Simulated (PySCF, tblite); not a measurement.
# C2H9ClGeSi: geometry, infrared bands and NMR shifts

What infrared bands and NMR shifts should C2H9ClGeSi (`CC[SiH2][GeH2][Cl]`) show?

The runs use tblite 0.8.0 and PySCF 2.14.0, with density-fitted response routines of our own; the level of theory stands in each step. All values are computed, except where a source is named. Atoms are numbered from 0 throughout.

## (1) The molecule as given

14 atoms, charge 0, multiplicity 1; geometry from: force field or distance geometry start.

Bonds of the start (Å): C0–C1 1.53, C1–Si2 1.89, Si2–Ge3 2.30, Ge3–Cl4 2.15, C0–H5 1.11, C0–H6 1.11, C0–H7 1.12, C1–H8 1.10, C1–H9 1.10, Si2–H10 1.47, Si2–H11 1.47, Ge3–H12 1.55, Ge3–H13 1.56.

## (2) Geometry optimisation with GFN2-xTB

The job: settings as JSON, then the geometry in Å.

```
{"job": {"kind": "relax", "xc": "GFN2-xTB", "basis": "xTB"}, "charge": 0, "multiplicity": 1}
C     -1.604800     0.230800     0.845400
C     -1.179700     0.247800    -0.622000
Si     0.361200    -0.816900    -0.864000
Ge     2.131200     0.089300     0.300200
Cl     2.402300     2.146500    -0.269000
H     -1.844100    -0.803600     1.173300
H     -0.818200     0.665300     1.489600
H     -2.524200     0.853700     0.964800
H     -1.988600    -0.157900    -1.246600
H     -0.953600     1.282500    -0.923400
H      0.087400    -2.185000    -0.403600
H      0.682700    -0.841300    -2.297000
H      3.413200    -0.722600     0.005300
H      1.834600     0.010900     1.824800
```

Started as:

```sh
$ OMP_NUM_THREADS=1 python probes_run.py task.json out
```

One launch serves the whole session: the jobs run in the order shown.

The log of the run:

```text
step      E/eV     max force
  0    -465.85012    0.803
  1    -465.89297    0.509
  2    -465.93548    0.510
  3    -465.95501    0.486
  4    -465.98830    0.392
  5    -466.00584    0.314
  6    -466.02056    0.235
  7    -466.02801    0.207
  8    -466.03313    0.152
  9    -466.03639    0.148
 10    -466.03892    0.115
 11    -466.04074    0.132
 12    -466.04215    0.144
 13    -466.04326    0.113
 14    -466.04397    0.064
 15    -466.04431    0.047
 16    -466.04448    0.046
 17    -466.04462    0.043
 18    -466.04478    0.036
 19    -466.04496    0.044
 20    -466.04514    0.038
 21    -466.04529    0.042
 22    -466.04540    0.032
 23    -466.04548    0.027
 24    -466.04557    0.033
 25    -466.04570    0.038
 26    -466.04586    0.048
 27    -466.04601    0.036
 28    -466.04613    0.031
 29    -466.04627    0.037
 30    -466.04643    0.040
 31    -466.04660    0.031
 32    -466.04672    0.026
 33    -466.04681    0.030
 34    -466.04690    0.034
 35    -466.04701    0.032
 36    -466.04711    0.025
 37    -466.04721    0.023
 38    -466.04732    0.030
 39    -466.04744    0.039
 40    -466.04753    0.031
 41    -466.04758    0.016
 42    -466.04761    0.013
 43    -466.04764    0.014
 44    -466.04768    0.021
 45    -466.04775    0.030
 46    -466.04783    0.032
 47    -466.04790    0.025
 48    -466.04795    0.024
 49    -466.04800    0.020
 50    -466.04806    0.031
 51    -466.04812    0.031
 52    -466.04818    0.021
 53    -466.04824    0.026
 54    -466.04830    0.027
 55    -466.04838    0.032
 56    -466.04850    0.036
 57    -466.04867    0.033
 58    -466.04888    0.032
 59    -466.04909    0.036
 60    -466.04932    0.053
 61    -466.04961    0.064
 62    -466.04996    0.064
 63    -466.05033    0.052
 64    -466.05064    0.042
 65    -466.05089    0.039
 66    -466.05114    0.039
 67    -466.05138    0.037
 68    -466.05153    0.054
 69    -466.05165    0.039
 70    -466.05179    0.019
 71    -466.05186    0.014
 72    -466.05191    0.014
 73    -466.05195    0.013
 74    -466.05197    0.012
 75    -466.05200    0.012
 76    -466.05201    0.011
 77    -466.05203    0.010
```

Step by step: (not every step is listed)

```
step  energy from step 0 (eV)  largest force (eV/Å)
   0                   0.0000                0.8033
   1                  -0.0428                0.5089
   2                  -0.0854                0.5104
   3                  -0.1049                0.4863
   4                  -0.1382                0.3920
   5                  -0.1557                0.3138
   6                  -0.1704                0.2348
   7                  -0.1779                0.2075
   8                  -0.1830                0.1516
  14                  -0.1938                0.0642
  20                  -0.1950                0.0384
  26                  -0.1957                0.0478
  32                  -0.1966                0.0257
  38                  -0.1972                0.0297
  44                  -0.1976                0.0211
  50                  -0.1979                0.0306
  56                  -0.1984                0.0361
  62                  -0.1998                0.0640
  68                  -0.2014                0.0536
  72                  -0.2018                0.0145
  73                  -0.2018                0.0128
  74                  -0.2018                0.0123
  75                  -0.2019                0.0124
  76                  -0.2019                0.0112
  77                  -0.2019                0.0100
```

Close pairs (by a distance rule), those that changed most:

```
   bond  before (Å)  after (Å)  change (Å)
Si2–Ge3       2.304      2.366      +0.062
Ge3–Cl4       2.152      2.123      -0.028
  C0–H7       1.117      1.089      -0.028
Ge3–H13       1.555      1.529      -0.026
  C0–H5       1.111      1.089      -0.023
Ge3–H12       1.546      1.527      -0.019
 C1–Si2       1.889      1.904      +0.015
  C0–H6       1.106      1.091      -0.015
```

The final coordinates are the input of the step that follows.

## (3) Vibrational analysis with GFN2-xTB

The job: settings as JSON, then the geometry in Å.

```
{"job": {"kind": "ir", "xc": "GFN2-xTB", "basis": "xTB"}, "charge": 0, "multiplicity": 1}
C     -1.562481     0.344739     0.823267
C     -1.254163     0.168621    -0.659961
Si     0.314676    -0.868951    -0.953711
Ge     2.086798     0.017028     0.339733
Cl     2.312947     2.116938     0.122516
H     -1.730856    -0.618288     1.301907
H     -0.732307     0.839384     1.329939
H     -2.454161     0.953325     0.964359
H     -2.108416    -0.294274    -1.155587
H     -1.126452     1.153274    -1.114313
H      0.093007    -2.257418    -0.535523
H      0.669123    -0.856869    -2.377051
H      3.483749    -0.521147     0.037965
H      2.007859    -0.176836     1.854294
```

The log of the run:

```text
mode    cm-1     km/mol
  1      27.7      0.38
  2      60.4      0.15
  3      76.2      0.78
  4     131.3      2.45
  5     226.3      0.44
  6     271.8      4.69
  7     307.4     27.37
  8     328.8     47.57
  9     375.9     18.96
 10     437.7     18.39
 11     559.6     18.89
 12     613.6     32.16
 13     627.0    431.94
 14     669.5    319.33
 15     711.8     67.90
 16     744.9    167.10
 17     770.7    265.22
 18     870.0    233.14
 19     973.6     17.31
 20    1015.8      5.88
 21    1072.0      9.20
 22    1233.1      3.52
 23    1278.0      1.85
 24    1416.5      2.58
 25    1472.1      2.51
 26    1497.2      1.76
 27    1508.3      3.46
 28    1753.3    376.74
 29    1824.4    561.57
 30    2224.5    417.06
 31    2225.1    190.31
 32    2966.1     28.17
 33    2982.2      8.51
 34    2990.9     70.52
 35    3018.0     33.67
 36    3026.4     25.84
```

Which atoms move in the most intense modes:

```
cm⁻¹  km/mol                         atoms
 627   431.9  H10 34 %, H12 25 %, H11 23 %
 670   319.3            H13 35 %, H12 32 %
 771   265.2            H11 41 %, H10 39 %
 870   233.1            H13 47 %, H12 44 %
1753   376.7            H13 60 %, H12 40 %
1824   561.6            H12 59 %, H13 39 %
2224   417.1            H10 61 %, H11 34 %
2225   190.3            H11 62 %, H10 35 %
```

## (4) Nuclear shieldings: PBE0/pcSseg-1

Settings changed since step 3:

```diff
@@ -1,2 +1,2 @@
-{"job": {"kind": "ir", "xc": "GFN2-xTB", "basis": "xTB"}, "charge": 0, "multiplicity": 1}
+{"job": {"kind": "nmr", "xc": "PBE0", "basis": "pcSseg-1"}, "charge": 0, "multiplicity": 1}
 C     -1.562481     0.344739     0.823267
```

Level: GIAO PBE0/pcSseg-1 NMR shielding, non-relativistic, gas phase.

The log of the run:

```text
coarse grid: 52752 points
cycle   1  E = -2907.3891213411  dE = -5.024e-01  |g| = 9.304e-01  |ddm| = 3.336e+00
cycle   2  E = -2907.3414029885  dE =  4.772e-02  |g| = 1.008e+00  |ddm| = 1.170e+00
cycle   3  E = -2907.4696871344  dE = -1.283e-01  |g| = 8.974e-02  |ddm| = 7.729e-01
cycle   4  E = -2907.4713105410  dE = -1.623e-03  |g| = 2.380e-02  |ddm| = 1.104e-01
cycle   5  E = -2907.4714613530  dE = -1.508e-04  |g| = 4.295e-03  |ddm| = 2.630e-02
cycle   6  E = -2907.4714649530  dE = -3.600e-06  |g| = 1.227e-03  |ddm| = 4.077e-03
final grid: 107480 points
cycle   7  E = -2907.4714423551  dE =  3.862e-08  |g| = 1.377e-03  |ddm| = 2.794e-03
cycle   8  E = -2907.4714421852  dE =  1.699e-07  |g| = 1.703e-03  |ddm| = 2.823e-03
cycle   9  E = -2907.4714428422  dE = -6.570e-07  |g| = 1.481e-04  |ddm| = 1.478e-03
cycle  10  E = -2907.4714428450  dE = -2.732e-09  |g| = 9.312e-06  |ddm| = 9.990e-05
cycle  11  E = -2907.4714428450  dE = -2.365e-11  |g| = 2.500e-06  |ddm| = 1.048e-05
converged SCF energy = -2907.4714428450

GIAO shielding tensors (ppm)
atom      isotropic    diamagn.    paramagn.     s11        s22        s33       span
  0 C      173.272     248.438     -75.166    164.738    169.580    185.499     20.761
  1 C      183.325     251.654     -68.329    175.527    182.549    191.900     16.373
  2 Si     408.145     879.694    -471.549    365.749    399.867    458.820     93.070
  3 Ge    1435.687    2757.086   -1321.398   1250.960   1375.748   1680.354    429.394
  4 Cl    1092.397    1149.141     -56.744   1013.349   1124.479   1139.364    126.015
  5 H       30.658      30.377       0.281     26.670     28.344     36.960     10.290
  6 H       30.451      31.506      -1.056     24.567     31.531     35.254     10.687
  7 H       30.104      28.836       1.268     24.969     27.086     38.255     13.286
  8 H       30.639      29.688       0.951     25.211     28.253     38.453     13.242
  9 H       30.561      31.025      -0.465     26.902     28.170     36.609      9.707
 10 H       27.749      28.654      -0.905     23.998     25.632     33.617      9.619
 11 H       27.424      28.275      -0.851     23.413     25.374     33.485     10.072
 12 H       26.303      27.882      -1.579     18.806     22.164     37.939     19.133
 13 H       26.150      28.896      -2.746     19.787     21.719     36.944     17.156
```

It took 32 s on 1 thread of Arm Neoverse V1, shared host; peak memory 0.73 GiB.

The references, computed at this level on geometries of the same kind, shield at (ppm): 1H TMS 31.72, 13C TMS 186.9, 29Si TMS 349.2, 73Ge GeMe4 1331, 35Cl HCl 950. Their shielding less the atom's gives the shift. The references are single molecules in the gas phase. Atoms listed in one row are averaged.

```
     atoms                               environment  σ (ppm)  δ (ppm)
        C0                             methyl carbon    173.3     13.7
        C1                      sp3 CH2 bonded to Si    183.3      3.6
  H12, H13  hydrogen on a germanium bonded to Cl, Si    26.23     5.49
  H10, H11     hydrogen on a silicon bonded to C, Ge    27.59     4.13
H5, H6, H7               hydrogen on a methyl carbon    30.40     1.31
    H8, H9       hydrogen on an sp3 CH2 bonded to Si    30.60     1.12
       Si2              silicon bonded to C, Ge, 2 H    408.1    -59.0
       Ge3           germanium bonded to Cl, Si, 2 H     1436     -105
       Cl4                     chlorine bonded to Ge     1092     -143
```

The run also stored atomic charges by several schemes (e):

```
atoms  Mulliken    IAO  Hirshfeld  ESP fit
   C0     -0.31  -0.41      -0.12    -0.16
   C1     -0.56  -0.52      -0.15    -0.11
  Si2      0.53   0.49       0.27     0.27
  Ge3      0.02   0.39       0.25     0.16
  Cl4     -0.34  -0.33      -0.17    -0.21
```

Mayer bond orders: C0–C1 1.05, C1–Si2 0.93, Si2–Ge3 0.85, Ge3–Cl4 0.91.

Orbitals, density, ELF and potential are computed afterwards from the orbital file.

Frontier orbitals at PBE0/pcSseg-1, with the share of their density that lies nearest to each atom:

```
orbital  energy (eV)                       lies on
   HOMO        -8.12  Cl4 37 %; Si2 17 %; Ge3 16 %
   LUMO        -0.57  Ge3 26 %; Cl4 19 %; H10 13 %
```

ELF in a plane through or near 6 of the atoms.

Ten even steps from ' ' (0.00) to '@' (1.00):
```
                                                        
                                                        
                                                        
                                                        
                            ..==..                      
                            @@@@##....++++::            
                ::--::..  ..@@@@@@++##@@@@@@::          
              ::--====::    @@@@@@**@@@@@@@@==          
      ..==**++::::++::--::  --**----**@@@@%%..          
      **@@@@@@--**--==--**::..==%%%%++::..              
      %%@@@@@@##::--..%%%%++**##**##==..                
      ++@@@@@@%%++++%%%%..--++@@**##@@@@**..            
        ==%%**::..--++::++%%..##++%%@@@@@@--            
          ....    ..--++::::..--::++@@@@%%..            
                    ++@@@@%%==..    ..::                
                    ++%%@@%%--                          
                    ::****++..                          
                                                        
                                                        
                                                        
```
The map spans 12.2 Å across and 10.1 Å up, centred on the molecule. Atoms in the plane (x, y in Å): C0 (1.6, 0.8), Si2 (-0.3, -1.3), Ge3 (-2.1, 0.3), H6 (0.8, 1.6), H7 (2.5, 1.3), H12 (-3.5, -0.2).

On the surface of density 0.002 e/bohr³ the electrostatic potential runs from -0.75 V near Cl4 to 1.24 V near H10.

## (5) Summary of results

| quantity | value |
| --- | --- |
| strongest single infrared mode (GFN2-xTB) | 1824 cm⁻¹, 562 km/mol |
| zero-point energy (GFN2-xTB) | 60.5 kcal/mol |
| 13C shifts against TMS (PBE0/pcSseg-1) | 13.7, 3.6 ppm |
| 1H shifts against TMS (PBE0/pcSseg-1, means over atoms taken as alike) | 5.49, 4.13, 1.31, 1.12 ppm |
| 29Si shifts against TMS (PBE0/pcSseg-1) | -59.0 ppm |
| 73Ge shifts against GeMe4 (PBE0/pcSseg-1) | -105 ppm |
| 35Cl shifts against HCl (PBE0/pcSseg-1) | -143 ppm |
| surface potential, least and greatest | -0.75 V and 1.24 V |

Over 77 steps the energy fell by 0.202 eV; of the close pairs, Si2–Ge3 changed most, 2.304 to 2.366 Å. All 36 modes are real, so the xTB geometry is a minimum. The strongest single mode, at 1824 cm⁻¹, moves mainly H12 and H13. Unscaled tight-binding wavenumbers are off by several per cent, some by more. Its intensities can rank the bands wrongly. At PBE0/pcSseg-1: The widest tensor belongs to Ge3: span 429 ppm, with a paramagnetic part of -1321 ppm. By nearest atom (PBE0/pcSseg-1), the HOMO sits on Cl4 37 %; Si2 17 % and the LUMO on Ge3 26 %; Cl4 19 %. Spin-orbit coupling is left out, which matters for shieldings and couplings at and beside the heavy atoms.
